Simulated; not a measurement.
# Ti2S3: one candidate structure

Aim: relax Ti2S3 from this start, A-type sesquioxide type (P-3m1, No. 164), and see where it ends.

Computed with an electronic-structure code (DFT PBE, scalar-relativistic, plane waves, PAW, unless a step's input says otherwise).

## 1. The system as given

Symmetry: P-3m1, No. 164, trigonal system. The conventional cell has a = 4.004 Å, b = 4.004 Å, c = 6.229 Å, α = 90.00°, β = 90.00°, γ = 120.00°. Around Ti (site symmetry 3m) lie 7 S at 2.41 to 2.77 Å. S (site symmetry -3m) is surrounded by 6 Ti at 2.77 Å. S (site symmetry 3m) is surrounded by 4 Ti at 2.41 to 2.49 Å.

Coordinates:

```xyz
5
Lattice="4.0035 0.0000 0.0000 -2.0018 3.4672 0.0000 0.0000 0.0000 6.2289" Properties=species:S:1:pos:R:3 pbc="T T T"
Ti    0.0000    2.3114    1.5261
Ti    2.0018    1.1557    4.7028
S     0.0000    0.0000    0.0000
S     0.0000    2.3114    4.0176
S     2.0018    1.1557    2.2112
```

## 2. Quick check of gap, pressure and forces

input.yaml

```yaml
crystal:
  lattice:
    - [4.0035487096, 0.0, 0.0]
    - [-2.0017743548, 3.4671748878, 0.0]
    - [0.0, 0.0, 6.2288714695]
  atoms:
    - { symbol: Ti, position: [0.3333333333, 0.6666666667, 0.245], spin: 1.0 }
    - { symbol: Ti, position: [0.6666666667, 0.3333333333, 0.755], spin: 1.0 }
    - { symbol: S, position: [0.0, 0.0, 0.0] }
    - { symbol: S, position: [0.3333333333, 0.6666666667, 0.645] }
    - { symbol: S, position: [0.6666666667, 0.3333333333, 0.355] }
basis:
  ecutwfc: 420
kpoints:
  mp_grid: { grid: [6, 6, 4] }
hamiltonian:
  xc: pbe
scf:
  occupations: { method: gaussian, width: 0.1 }
  lower_state_search: "off"
output:
  forces: true
  stress: true
  eigenvalues: true
  populations: true
magnetization:
  spin_polarized: true
```

The run is started by

```sh
$ dft run input.yaml --threads 1 --pin off --max-ram 2560MiB --backend cpu --events-out ev --progress --plain --runs-dir out
```

Log, shortened:

```text
Warning: RAYON_NUM_THREADS=1 ignored (pool sized by the plan → 1); use --threads N
[...]
Pseudopotentials: kind: paw
Pseudopotential: Ti, paw, valence charge 12, recommended cutoff 420 eV (normal), Ti.paw
Pseudopotential: S, paw, valence charge 6, recommended cutoff 420 eV (normal), S.paw
Functional definition: PBE
[...]
Crystal: 5 atoms, lattice volume = 86.463 Å³
Basis set: ecut = 420 eV, 1701 PW (Γ), exchange–correlation on 54×54×90 points (8 copies of the dense FFT grid, shifted against one another)
Bands: 27, of which v1, the nominal top of the filled ones, is band 21 counted from 1 (20 counted from 0)
Symmetry: 12 space group operations
Space group: P-3m1 (ITA 164), of the structure as read, at distance tolerance 4.4e-5 Å
Magnetic group: BNS 164.85 (UNI 1315), of the structure as read, at distance tolerance 4.4e-5 Å
k-points: 24 of 144
[...]
Starting moments: Σ|m| = 2 μB on 2 of 5 sites
[...]
SCF iter   1: F=—  HF=-7711.079759 eV  |F-HF|=—  |Δ(HF+E_count)|=         —  Δρ=3.26e-2 (↑2.67e-2 ↓3.26e-2)  dr2=3.76e0  dr2_m=9.16e-2  M=1.885 μB ∫|m|=2.182 μB  β_m=1.00  ethr=3.10e-3  ⟨swp⟩=5.1  Hψ=5570  notcnv=0
[...]
spin=Collinear: Kerker preconditioning applied to the charge; magnetization (m = ρ↑ − ρ↓) channel mixes plain (no charge-response kernel on spin).
[...]
SCF converged after 15 iterations
Magnetization: 1.9826 μB (21.9913 up, 20.0087 down)
Absolute magnetization: 2.2163 μB (∫|ρ↑−ρ↓|, with the PAW one-centre terms)
Spin contamination: 0.0199 ħ² per cell (⟨S²⟩ above its minimum at these occupations)
Per-site moments (μB) at R_I (Å): [(0.75555887980585, 0.9944815276063187), (0.7555588798058501, 0.9944815276063187), (-0.02895867328689536, 1.142535729332438), (-0.030160230216040158, 0.9944815276063187), (-0.030160230216040158, 0.9944815276063187)]
Free energy (F): -7710.610556 eV
[...]
E sigma→0 (E₀):  -7710.597226 eV
Entropy (-TS):   -0.026660 eV (-5.332 meV/atom)
Fermi energy:    10.824906 eV
[...]
--- Forces (eV/Å), atoms counted from 1 ---
  atom   1  Ti    -0.00000000    -0.00000000    -0.20360747
  atom   2  Ti     0.00000000     0.00000000     0.20360747
  atom   3  S     -0.00000000     0.00000000     0.00000000
  atom   4  S     -0.00000000     0.00000000    -0.07322101
  atom   5  S      0.00000000    -0.00000000     0.07322101
[...]
--- Stress (GPa, compression-positive) ---
        2.507379       0.000000      -0.000000
        0.000000       2.507379      -0.000000
       -0.000000      -0.000000       4.935426
  P = ⅓ Tr σ = 3.3167 GPa (33.167 kbar)
--- Band table (eV; the first three rows and the last of 48) ---
[... band rows left out ...]
[...]
--- Löwdin populations: 5 sites ---
  site symbol       q [e]    m [muB]
     0     Ti     11.2843     1.0591
     1     Ti     11.2843     1.0591
     2      S      6.5887    -0.0486
     3      S      6.2888    -0.0831
     4      S      6.2888    -0.0831
  spilling = 0.006310 (of n_electrons = 42.000000)
```

Run time: 12 s. Hardware: 1 thread of Arm Neoverse V1, shared host; peak memory 0.39 GiB.

Site by site:

```
atom  moment in the atom's sphere (μB)  Löwdin electrons
 Ti1                              0.76             11.28
 Ti2                              0.76             11.28
  S3                             -0.03              6.59
  S4                             -0.03              6.29
  S5                             -0.03              6.29
```

The Löwdin counts miss 0.26 of the 42 electrons, which the atomic orbitals do not span, so they are no charges.

Read-out: pressure 3.3 GPa, largest force 0.20 eV/Å, gap on this mesh none (metal). By this gap the next run takes a mesh of 12×12×6.

## 3. Full relaxation

input.yaml

```yaml
crystal:
  lattice:
    - [4.0035487096, 0.0, 0.0]
    - [-2.0017743548, 3.4671748878, 0.0]
    - [0.0, 0.0, 6.2288714695]
  atoms:
    - { symbol: Ti, position: [0.3333333333, 0.6666666667, 0.245], spin: 0.83 }
    - { symbol: Ti, position: [0.6666666667, 0.3333333333, 0.755], spin: 0.83 }
    - { symbol: S, position: [0.0, 0.0, 0.0] }
    - { symbol: S, position: [0.3333333333, 0.6666666667, 0.645] }
    - { symbol: S, position: [0.6666666667, 0.3333333333, 0.355] }
basis:
  ecutwfc: 420
kpoints:
  mp_grid: { grid: [12, 12, 6] }
hamiltonian:
  xc: pbe
scf:
  occupations: { method: gaussian, width: 0.1 }
output:
  forces: true
  stress: true
  eigenvalues: true
  populations: true
magnetization:
  spin_polarized: true
relax:
  adjacent_minimum: "off"
  f_tol: 0.01
  max_steps: 80
  cell: { stress_tol: 0.05 }
```

The run is started by

```sh
$ dft run input.yaml --threads 1 --pin off --max-ram 2560MiB --backend cpu --events-out ev --progress --plain --runs-dir out
```

Log:

```text
Warning: RAYON_NUM_THREADS=1 ignored (pool sized by the plan → 1); use --threads N
Engine: dft, aarch64-unknown-linux-gnu
[... 4 set-up lines as earlier in the session ...]
  parameter kappa = 0.804
  parameter beta = 0.06672455060314922
  exchange = pbe_x(kappa = kappa, mu = beta*pi^2/3)
  correlation = pbe_c(beta = beta)
Crystal: 5 atoms, lattice volume = 86.463 Å³
Basis set: ecut = 420 eV, 1701 PW (Γ), exchange–correlation on 54×54×90 points (8 copies of the dense FFT grid, shifted against one another)
Bands: 27, of which v1, the nominal top of the filled ones, is band 21 counted from 1 (20 counted from 0)
[... 2 set-up lines as earlier in the session ...]
Magnetic group: BNS 164.85 (UNI 1315), of the structure as read, at distance tolerance 4.4e-5 Å
k-points: 100 of 864
Non-local potential: Ti, projectors of the file, l = 0: 3, l = 1: 2, l = 2: 3, l = 3: 1
Non-local potential: S, projectors of the file, l = 0: 2, l = 1: 2, l = 2: 2
PAW form: soft (Blöchl's): semilocal exchange-correlation on the pseudo side does not see the compensation charge
PAW one-centre angular grid: Ti, 590 points (default); XC on 64 Gauss nodes
PAW one-centre angular grid: S, 110 points (default); XC on 64 Gauss nodes
Initial density: superposition of atomic densities (chi_scale 0.1, normalization cell, long waves kept (reshape's long-wave potential 0.02 eV rms))
Starting moments: Σ|m| = 1.66 μB on 2 of 5 sites
Initial wavefunctions: pseudopotential atomic-orbital guess
Functional: x = pbe(κ = 0.804, μ = 0.2195149727645171), c = pbe(β = 0.06672455060314922)
SCF iter   1: F=—  HF=-7709.884218 eV  |F-HF|=—  |Δ(HF+E_count)|=         —  Δρ=2.27e-2 (↑2.27e-2 ↓2.12e-2)  dr2=1.85e0  dr2_m=3.21e-2  M=1.595 μB ∫|m|=1.785 μB  β_m=0.30  ethr=3.10e-3  ⟨swp⟩=5.0  Hψ=23112  notcnv=0
Mixer restart at iter 1: flushing history
preconditioner: auto → Kerker (q_TF=auto, 2.419 Å⁻¹)  [metal: Δε(μ)=0.001 eV  Ē_g=7.184 eV  σ=0.100 eV  W_gap=0.00  n_scr=22 (ndim 8)  ℏωp=20.4 eV  f_vac=0.000  D(μ)=6.36/eV (n_scr^D=72)]
spin=Collinear: Kerker preconditioning applied to the charge; magnetization (m = ρ↑ − ρ↓) channel mixes plain (no charge-response kernel on spin).
SCF iter   2: F=—  HF=-7710.483179 eV  |F-HF|=—  |Δ(HF+E_count)|=   5.99e-1  Δρ=1.55e-2 (↑1.55e-2 ↓1.43e-2)  dr2=8.08e-1  dr2_m=1.97e-2  M=1.674 μB ∫|m|=1.840 μB  β_m=0.55  ethr=3.10e-3  ⟨swp⟩=2.0  Hψ=7933  notcnv=0  defer=126
SCF iter   3: F=—  HF=-7710.604450 eV  |F-HF|=—  |Δ(HF+E_count)|=   1.21e-1  Δρ=6.67e-3 (↑6.67e-3 ↓5.06e-3)  dr2=1.42e-1  dr2_m=6.73e-3  M=1.869 μB ∫|m|=2.026 μB  β_m=0.68  ethr=1.92e-3  ⟨swp⟩=2.1  Hψ=7884  notcnv=0  defer=126
SCF iter   4: F=—  HF=-7710.597292 eV  |F-HF|=—  |Δ(HF+E_count)|=         —  Δρ=2.65e-3 (↑1.87e-3 ↓2.65e-3)  dr2=1.30e-2  dr2_m=1.61e-3  M=1.995 μB ∫|m|=2.195 μB  β_m=0.68  ethr=3.39e-4  ⟨swp⟩=2.5  Hψ=10172  notcnv=0  defer=130
Mixer restart at iter 4: flushing history
SCF iter   5: F=—  HF=-7710.605534 eV  |F-HF|=—  |Δ(HF+E_count)|=   8.24e-3  Δρ=1.23e-3 (↑1.16e-3 ↓1.23e-3)  dr2=5.02e-3  dr2_m=3.80e-4  M=1.996 μB ∫|m|=2.211 μB  β_m=0.84  ethr=3.09e-5  ⟨swp⟩=1.6  Hψ=6385  notcnv=0  defer=128
SCF iter   6: F=—  HF=-7710.608289 eV  |F-HF|=—  |Δ(HF+E_count)|=   2.75e-3  Δρ=4.65e-4 (↑4.65e-4 ↓3.77e-4)  dr2=9.57e-4  dr2_m=8.41e-6  M=1.996 μB ∫|m|=2.226 μB  β_m=0.85  ethr=1.19e-5  ⟨swp⟩=2.1  Hψ=7471  notcnv=0  defer=128
SCF iter   7: F=—  HF=-7710.608746 eV  |F-HF|=—  |Δ(HF+E_count)|=   4.58e-4  Δρ=2.29e-4 (↑1.84e-4 ↓2.29e-4)  dr2=3.18e-4  dr2_m=1.08e-6  M=1.996 μB ∫|m|=2.231 μB  β_m=0.93  ethr=2.28e-6  ⟨swp⟩=2.8  Hψ=9957  notcnv=0  defer=128
SCF iter   8: F=—  HF=-7710.608897 eV  |F-HF|=—  |Δ(HF+E_count)|=   1.50e-4  Δρ=9.96e-5 (↑9.96e-5 ↓4.66e-5)  dr2=3.35e-5  dr2_m=1.01e-6  M=1.996 μB ∫|m|=2.230 μB  β_m=0.96  ethr=7.58e-7  ⟨swp⟩=2.0  Hψ=7787  notcnv=0  defer=128
SCF iter   9: F=—  HF=-7710.608939 eV  |F-HF|=—  |Δ(HF+E_count)|=   4.20e-5  Δρ=2.44e-5 (↑2.44e-5 ↓2.06e-5)  dr2=5.70e-6  dr2_m=5.04e-8  M=1.996 μB ∫|m|=2.229 μB  β_m=0.98  ethr=7.98e-8  ⟨swp⟩=2.0  Hψ=7403  notcnv=0  defer=128
SCF iter  10: F=—  HF=-7710.608938 eV  |F-HF|=—  |Δ(HF+E_count)|=   6.83e-7  Δρ=2.68e-5 (↑2.68e-5 ↓1.21e-5)  dr2=1.98e-6  dr2_m=5.21e-8  M=1.996 μB ∫|m|=2.229 μB  β_m=0.99  ethr=1.36e-8  ⟨swp⟩=2.6  Hψ=9789  notcnv=0  defer=128
SCF iter  11: F=—  HF=-7710.608938 eV  |F-HF|=—  |Δ(HF+E_count)|=   7.72e-8  Δρ=3.56e-6 (↑3.56e-6 ↓1.94e-6)  dr2=2.84e-8  dr2_m=2.43e-9  M=1.996 μB ∫|m|=2.229 μB  β_m=0.99  ethr=4.72e-9  ⟨swp⟩=2.0  Hψ=7354  notcnv=0  defer=128
iter 12 did not close the SCF: its close was put off until two iterations running show no level that it waits for move by more than its bar (scf_convergence_deferred on its scf_iter line)
SCF iter  12: F=-7710.608938 eV  HF=-7710.608938 eV  |F-HF|=1.58e-9  |Δ(HF+E_count)|=   1.79e-9  Δρ=1.11e-6 (↑7.89e-7 ↓1.11e-6)  dr2=2.91e-9  dr2_m=1.36e-10  M=1.996 μB ∫|m|=2.229 μB  β_m=0.99  ethr=6.77e-11  ⟨swp⟩=4.5  Hψ=18707  notcnv=0
iter 13 did not close the SCF: its close was put off until two iterations running show no level that it waits for move by more than its bar (scf_convergence_deferred on its scf_iter line)
SCF iter  13: F=-7710.608938 eV  HF=-7710.608938 eV  |F-HF|=4.37e-11  |Δ(HF+E_count)|=  5.62e-10  Δρ=2.58e-7 (↑2.58e-7 ↓1.42e-7)  dr2=8.03e-11  dr2_m=2.05e-11  M=1.996 μB ∫|m|=2.229 μB  β_m=1.00  ethr=6.93e-12  ⟨swp⟩=1.0  Hψ=15701  notcnv=0
SCF iter  14: F=-7710.608938 eV  HF=-7710.608938 eV  |F-HF|=2.73e-12  |Δ(HF+E_count)|=  9.37e-11  Δρ=7.29e-8 (↑7.29e-8 ↓4.08e-8)  dr2=1.21e-11  dr2_m=6.66e-13  M=1.996 μB ∫|m|=2.229 μB  ethr=1.00e-12  ⟨swp⟩=1.0  Hψ=13327  notcnv=0
SCF 1 converged in 14 iterations: F = -7710.608938 eV  dr2 = 1.21e-11
relax step   1: F+E_penalty+E_count = -7710.60893810 eV  Δ(F+E_penalty+E_count) = +0.000e0 eV  max|allowed force component| = 2.113e-1 eV/Å  Δτ_max = 0.0000 Å  P = +3.344 GPa  Ω = 86.463 Å³  (14 SCF iters, dr2 threshold 1.00e-7 eV, accepted)
[... from here on, the SCF cycles and remarks between the steps are left out ...]
relax step   2: F+E_penalty+E_count = -7710.65628789 eV  Δ(F+E_penalty+E_count) = -4.735e-2 eV  max|allowed force component| = 2.200e-1 eV/Å  Δτ_max = 0.0504 Å  P = -0.525 GPa  Ω = 90.586 Å³  energy of the carried Pulay correction = -3.265e-4 eV  (9 SCF iters, dr2 threshold 5.00e-7 eV, accepted)
relax step   3: F+E_penalty+E_count = -7710.66505646 eV  Δ(F+E_penalty+E_count) = -8.769e-3 eV  max|allowed force component| = 1.511e-1 eV/Å  Δτ_max = 0.0167 Å  P = -0.034 GPa  Ω = 89.802 Å³  energy of the carried Pulay correction = -2.656e-4 eV  (6 SCF iters, dr2 threshold 5.00e-7 eV, accepted)
relax step   4: F+E_penalty+E_count = -7710.67316833 eV  Δ(F+E_penalty+E_count) = -8.112e-3 eV  max|allowed force component| = 5.038e-2 eV/Å  Δτ_max = 0.0243 Å  P = +0.218 GPa  Ω = 89.182 Å³  energy of the carried Pulay correction = -2.171e-4 eV  (7 SCF iters, dr2 threshold 5.00e-7 eV, accepted)
relax step   5: F+E_penalty+E_count = -7710.67615486 eV  Δ(F+E_penalty+E_count) = -2.987e-3 eV  max|allowed force component| = 2.200e-2 eV/Å  Δτ_max = 0.0128 Å  P = +0.090 GPa  Ω = 89.137 Å³  energy of the carried Pulay correction = -2.135e-4 eV  (7 SCF iters, dr2 threshold 5.00e-7 eV, accepted)
relax step   6: F+E_penalty+E_count = -7710.67657010 eV  Δ(F+E_penalty+E_count) = -4.152e-4 eV  max|allowed force component| = 1.907e-2 eV/Å  Δτ_max = 0.0038 Å  P = +0.011 GPa  Ω = 89.300 Å³  energy of the carried Pulay correction = -2.263e-4 eV  (6 SCF iters, dr2 threshold 2.83e-7 eV, accepted)
relax step   7: F+E_penalty+E_count = -7710.67674074 eV  Δ(F+E_penalty+E_count) = -1.706e-4 eV  max|allowed force component| = 1.979e-3 eV/Å  Δτ_max = 0.0041 Å  P = +0.013 GPa  Ω = 89.264 Å³  energy of the carried Pulay correction = -2.235e-4 eV  (7 SCF iters, dr2 threshold 2.27e-8 eV, accepted)
relax step   8: F+E_penalty+E_count = -7710.67720020 eV  Δ(F+E_penalty+E_count) = -4.595e-4 eV  max|allowed force component| = 1.912e-3 eV/Å  Δτ_max = 0.0000 Å  P = +0.024 GPa  Ω = 89.264 Å³  stress off target by 4.73e-2 GPa  SCF on the basis re-selected at this cell (its energy is not comparable with the rows above)  (9 SCF iters)
basis re-selected at this cell: Δ(F+E_penalty+E_count) = -4.595e-4 eV, ΔP = +0.012 GPa vs the last step (what re-selecting the basis moved, of the pressure what is left beyond the Pulay correction that the steps carried, after the strain that the cell walked since its last selection, with what the two solves' SCF thresholds leave and, on support functions, any second-order correction that the steps lacked; it is no measure of the basis error at this ecutwfc). This SCF's stress stands 4.73e-2 GPa from its target on what of the cell is left free (relax.cell.stress_tol is 5.00e-2 GPa) and its largest allowed force component is 1.91e-3 eV/Å (relax.f_tol is 1.00e-2 eV/Å): within both
SCF converged after 9 iterations
Magnetization: 1.9996 μB (21.9998 up, 20.0002 down)
Absolute magnetization: 2.2523 μB (∫|ρ↑−ρ↓|, with the PAW one-centre terms)
Spin contamination: 0.0225 ħ² per cell (⟨S²⟩ above its minimum at these occupations)
Per-site moments (μB) at R_I (Å): [(0.7758701788391659, 0.997992409749967), (0.7758701788391658, 0.997992409749967), (-0.027234650127127003, 1.1483094356976813), (-0.03595169344165223, 0.997992409749967), (-0.03595169344165225, 0.997992409749967)]
Free energy (F): -7710.677200 eV
Harris-Foulkes:  -7710.677200 eV  (|F-HF|=0.00e0)
Internal energy: -7710.646777 eV  (E = F + TS)
E sigma→0 (E₀):  -7710.661988 eV
Entropy (-TS):   -0.030423 eV (-6.085 meV/atom)
Fermi energy:    10.312556 eV
--- Per-component energies (eV) ---
  E_band       = -357.054514
  E_kinetic    = 867.368144
  E_local      = -2330.018611  (includes V_loc(G=0)·N_el)
  E_nonlocal   = 103.168830
  E_hartree    = 933.835534
  E_xc         = -487.934451
  E_vxc        = -508.500123  (∫ρ·V_xc dr)
  E_paw        = -3896.486926  (= ΣΔE_a)
  E_vpaw       = -356.744049  (= ΣTr[D̂ρ^β])
  E_aug_tail   = 0.000248  (compensation charges beyond the density's cutoff)
  E_ewald      = -2900.579545
  E_smearing   = -0.030423  (= −TS)
  E_closure    = -0.000000  (closes the sum)
  Σ components = -7710.677200   (vs F -7710.677200, Δ=0.00e0)
--- Forces (eV/Å), atoms counted from 1 ---
  atom   1  Ti     0.00000000     0.00000000    -0.00191239
  atom   2  Ti    -0.00000000    -0.00000000     0.00191239
  atom   3  S      0.00000000    -0.00000000     0.00000000
  atom   4  S      0.00000000    -0.00000000    -0.00018091
  atom   5  S     -0.00000000     0.00000000     0.00018091
  max |Σ_I F_I| component: 9.25e-18 eV/Å
--- Stress (GPa, compression-positive) ---
        0.013070      -0.000000       0.000000
       -0.000000       0.013070       0.000000
        0.000000       0.000000       0.047259
  P = ⅓ Tr σ = 0.0245 GPa (0.245 kbar)
--- Band table (eV; the first three rows and the last of 200) ---
  k-point 0 ↑: bands = ["-47.7995", "-47.7976", "-24.0996", "-24.0675", "-24.0547", "-24.0547", "-24.0505", "-24.0505", "-4.7287", "-2.7418", "-2.4235", "5.3521", "5.5727", "5.5727", "5.9305", "5.9707", "5.9707", "8.3619", "8.3619", "9.3918", "9.5276", "9.5276", "10.4890", "10.4890", "10.6008", "11.1056", "12.1993"]
[... 3 lines left out ...]
--- Relaxed structure (7 steps of the walk, 7 accepted, 1 SCFs on fresh bases) ---
  F+E_penalty+E_count = -7710.67720020 eV   max|allowed force component| = 1.912e-3 eV/Å   (the final SCF, on the basis selected at the relaxed cell)
  cell:  # Å, volume = 89.2638 Å³
    - [3.9531162752731905, 1.3397544220764166e-32, 2.376641834121e-17]
    - [-1.9765581376365953, 3.423499118500301, -5.941604585302514e-18]
    - [3.6976686403947356e-17, 1.067424992452967e-17, 6.595771433135554]
  atoms:
    - { symbol: Ti, position: [0.3333333333333333, 0.6666666666666666, 0.24164881570857785] }
    - { symbol: Ti, position: [0.6666666666666666, 0.3333333333333333, 0.758351184291422] }
    - { symbol: S, position: [-2.6048132459211426e-34, 2.8468108141048257e-35, 2.7849723412514975e-20] }
    - { symbol: S, position: [0.3333333333333333, 0.6666666666666666, 0.6366512500977649] }
    - { symbol: S, position: [0.6666666666666666, 0.3333333333333333, 0.3633487499022351] }
--- Löwdin populations: 5 sites ---
  site symbol       q [e]    m [muB]
     0     Ti     11.2525     1.0769
     1     Ti     11.2525     1.0769
     2      S      6.6169    -0.0447
     3      S      6.3100    -0.0899
     4      S      6.3100    -0.0899
  spilling = 0.006143 (of n_electrons = 42.000000)
```

Wall time 4.8 min (1 thread of Arm Neoverse V1, shared host); peak memory 0.63 GiB.

The steps of the relaxation:

```
step  energy from step 1 (eV/cell)  largest force component (eV/Å)  pressure (GPa)  volume (Å³)
   1                        0.0000                          0.2113            3.34        86.46
   2                       -0.0473                          0.2200           -0.53        90.59
   3                       -0.0561                          0.1511           -0.03        89.80
   4                       -0.0642                          0.0504            0.22        89.18
   5                       -0.0672                          0.0220            0.09        89.14
   6                       -0.0676                          0.0191            0.01        89.30
   7                       -0.0678                          0.0020            0.01        89.26
   8                       -0.0683                          0.0019            0.02        89.26
```

Step 1 is the start. Step 8 repeats the geometry before it on a plane-wave basis chosen anew for that cell, so its energy need not be comparable with the rows above.

|  | before | after | change |
| --- | --- | --- | --- |
| a (Å) | 4.004 | 3.953 | -1.3 % |
| b (Å) | 4.004 | 3.953 | -1.3 % |
| c (Å) | 6.229 | 6.596 | +5.9 % |
| volume (Å³/atom) | 17.29 | 17.85 | +3.2 % |
| shortest distance (Å) | 2.411 | 2.419 | +0.4 % |
| space group (0.01 Å) | P-3m1 | P-3m1 | same |

The run keeps the 12 symmetry operations of the start, so it could not have lowered the symmetry.

Per atom:

```
atom  moment in the atom's sphere (μB)  Löwdin electrons
 Ti1                              0.78             11.25
 Ti2                              0.78             11.25
  S3                             -0.03              6.62
  S4                             -0.04              6.31
  S5                             -0.04              6.31
```

The Löwdin counts miss 0.26 of the 42 electrons, which the atomic orbitals do not span, so they are no charges.

[end of part 1 of 2]
